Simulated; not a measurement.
# K2Sr: one candidate structure, part 3 of 3

Aim: relax K2Sr from this start, MoSi2 (C11b) type (I4/mmm, No. 139), and see where it ends.

DFT PBE, scalar-relativistic, plane waves, PAW. Earlier steps stand in the parts before.

### 5 Changed: xc pbesol, dispersion d4

Input file input.yaml:

```yaml
crystal:
  lattice:
    - [-2.1806413823, 2.1806413823, 10.4177267599]
    - [2.1806413823, -2.1806413823, 10.4177267599]
    - [2.1806413823, 2.1806413823, -10.4177267599]
  atoms:
    - { symbol: K, position: [0.6618948728, 0.6618948728, 0.0] }
    - { symbol: K, position: [0.3381051272, 0.3381051272, 0.0] }
    - { symbol: Sr, position: [0.0, 0.0, 0.0] }
basis:
  ecutwfc: 420
kpoints:
  mp_grid: { grid: [14, 14, 14] }
hamiltonian:
  xc: pbesol
  dispersion: d4
scf:
  occupations: { method: gaussian, width: 0.1 }
output:
  forces: true
  eigenvalues: true
  stress: true
```

On the command line:

```bash
dft run input.yaml --threads 1 --pin off --max-ram 2560MiB --backend cpu --events-out ev --progress --plain --runs-dir out
```

Output, cut to the lines that bear on the results:

```text
Warning: RAYON_NUM_THREADS=1 ignored (pool sized by the plan → 1); use --threads N
[...]
Pseudopotentials: kind: paw
Pseudopotential: K, paw, valence charge 9, recommended cutoff 420 eV (normal), K.paw
Pseudopotential: Sr, paw, valence charge 10, recommended cutoff 420 eV (normal), Sr.paw
Functional definition: PBEsol
[...]
Crystal: 3 atoms, lattice volume = 198.153 Å³
Basis set: ecut = 420 eV, 3907 PW (Γ), FFT grids on a1+a3, a2+a3, a3, exchange–correlation on 60×60×150 points (8 copies of the dense FFT grid, shifted against one another)
[...]
WARN: dispersion: an atom stands within reach of a switch of its C6 between two reference coordination numbers of its element: through that C6 alone, e_disp changes by 0.025 eV or more while the distances to its neighbours run over a stretch of 0.05 Å that contains this geometry (sites [...]
--- Forces (eV/Å), atoms counted from 1 ---
  atom   1  K     -0.00000000     0.00000000    -0.02121960
  atom   2  K      0.00000000     0.00000000     0.02121960
  atom   3  Sr    -0.00000000     0.00000000     0.00000000
[...]
--- Stress (GPa, compression-positive) ---
       -0.328588      -0.000000       0.000000
       -0.000000      -0.328588       0.000000
        0.000000       0.000000      -0.322112
  P = ⅓ Tr σ = -0.3264 GPa (-3.264 kbar)
--- Band table (eV; the first three rows and the last of 244) ---
  k-point 0: bands = ["-34.4347", "-29.0552", "-29.0533", "-16.4298", "-16.3493", "-16.3493", "-12.6157", "-12.5819", "-12.5816", "-12.5816", "-12.5737", "-12.5737", "-0.1413", "1.5163", "1.7287", "3.5932", "4.0201", "5.0852"]
[...]
```

Wall time 29 s (1 thread of Arm Neoverse V2, shared host); peak memory 0.85 GiB.

```csv
run,ending,energy change,pressure (GPa),gap (eV),force (eV/Å),cycles,time
step 4,converged,-,0.0,0.00,0.00,-,14 min
variant,converged,not comparable,-0.3,0.00,0.02,8,29 s
```

A change of functional puts the total energy on another scale; the pressure goes from 0.0 to -0.3 GPa. The dispersion term changed too.

### 6 Results

What follows sums up all 3 parts.

Formation energies count from the elements, computed with the same settings in runs not shown here.

Rows marked E are candidates relaxed earlier by the same steps.

| candidate | start | space group at the end | atoms | volume (Å³/atom) | energy above the lowest (meV/atom) | gap on the mesh (eV) | formation energy (eV/atom) |
| --- | --- | --- | --- | --- | --- | --- | --- |
| A | MoSi2 (C11b) type (I4/mmm, No. 139) | I4/mmm | 3 | 66.05 | 0.0 | 0.00 | +0.091 |
| E1 | rutile type (P4_2/mnm, No. 136) | P4_2/mnm | 6 | 93.46 | 219.9 | 0.00 | +0.311 |

What this shows: The lowest is A, in I4/mmm; E1 follows 220 meV/atom higher. Other structures, not tried here, may lie lower. The lowest formation energy here, +0.09 eV/atom, is positive, so the elements lie lower than the structures tried; another structure of the compound can lie lower.
